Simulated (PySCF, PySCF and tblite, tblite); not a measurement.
# C6H6Cl+: a path driven as a shift of bonds, and NMR exchange

The task here is to estimate one member of a computed series from the others.

Computed with tblite 0.8.0 (tight binding) and PySCF 2.14.0 (DFT, with response routines of our own); each step states its level. Atoms count from 0 throughout.

## The molecule as given

13 atoms, charge 1, multiplicity 1; geometry from: force field or distance geometry start.

Bonds of the start (Å): C1–C2 1.49, C1–C6 1.52, C1–H7 1.11, C2–C3 1.35, C2–H8 1.09, C3–C4 1.44, C3–H9 1.08, C4–C5 1.44, C4–H10 1.09, C5–C6 1.34, C5–H11 1.08, C6–H12 1.09, Cl0–C1 1.78.

Set-up of the first run:

Job settings and geometry (Å):

```
{"job": {"xc": "GFN2-xTB", "basis": "xTB", "kind": "relax"}, "charge": 1, "multiplicity": 1}
Cl    -1.014200    -2.558100    -0.162200
C     -0.404200    -1.080100     0.626600
C     -1.313700     0.065700     0.318700
C     -0.904100     1.201900    -0.295300
C      0.487100     1.310500    -0.644500
C      1.441400     0.260900    -0.406000
C      1.032400    -0.862400     0.194700
H     -0.412500    -1.263800     1.719900
H     -2.361600    -0.036300     0.598100
H     -1.583200     2.011400    -0.506800
H      0.819200     2.214100    -1.153100
H      2.472600     0.399400    -0.710800
H      1.736200    -1.662600     0.403000
```

Run with:

```bash
$ OMP_NUM_THREADS=1 python ens_run.py task.json out
```

One launch serves the whole session.

Steps of the session up to this table: GFN2-xTB relaxation, start minimum; Relaxed scan, to the middle; Relaxed scan, from the middle, back; Relaxed scan, from the middle, on; Nudged elastic band, leg 1; Saddle search, leg 1; DFT refinement, start: PBE0-D3(BJ)/def2-SVP; Shieldings, start: PBE0/pcSseg-1 in benzene; Shieldings, saddle of leg 1: PBE0/pcSseg-1 in benzene; Shieldings, end: PBE0/pcSseg-1 in benzene; The path in numbers; Shieldings, start: PBE/pcSseg-1 in benzene; Single-point energy, saddle of leg 1: PBE/pcSseg-1 in benzene; Shieldings, end: PBE/pcSseg-1 in benzene; Second level: PBE/pcSseg-1 + D3(BJ), IEF-PCM benzene.

One table of the session follows, with a row left open; its other results are not shown here.

Barriers by level (kcal/mol; entropies in cal/(mol K)). Zero-point and thermal terms come from xTB in every row. ΔG‡ leaves symmetry out; the rate counts equivalent paths (a factor of 2); effective ΔG‡, where given, is the barrier that would give that rate by Eyring's equation alone:

| level | ΔE‡ | with zero-point | ΔH‡ | ΔG‡ (298 K) | ΔE of reaction |
| --- | --- | --- | --- | --- | --- |
| GFN2-xTB | 4.66 | 3.24 | 2.98 | 3.51 | -18.69 |
| PBE0-D3(BJ)/def2-SVP | 4.19 | 2.77 | 2.51 | 3.03 | -15.76 |
| PBE0/pcSseg-1 + D3(BJ), IEF-PCM benzene | ? | ? | ? | ? | ? |
| PBE/pcSseg-1 + D3(BJ), IEF-PCM benzene | 5.02 | 3.60 | 3.34 | 3.86 | -14.67 |

**Question.** Estimate the row for PBE0/pcSseg-1 + D3(BJ), IEF-PCM benzene.

As computed: ΔE‡: 5.55; with zero-point: 4.13; ΔH‡: 3.87; ΔG‡ (298 K): 4.39; ΔE of reaction: -13.69. In the column «ΔE‡» it is the highest.

Caveats from the session: The moving atom is hydrogen and the barrier is narrow, so tunnelling, which is left out, should speed the exchange.

Cost (inputs of 13 atoms), wall time on one thread of Arm Neoverse V2: PBE/pcSseg-1 NMR shielding in PySCF (2 runs), 12 to 13 s each; PBE0/pcSseg-1 NMR shielding in PySCF (3 runs), 14 s each. The times give a sense of scale, and aren't a controlled comparison. The hosts were shared with other jobs, which can slow a run.
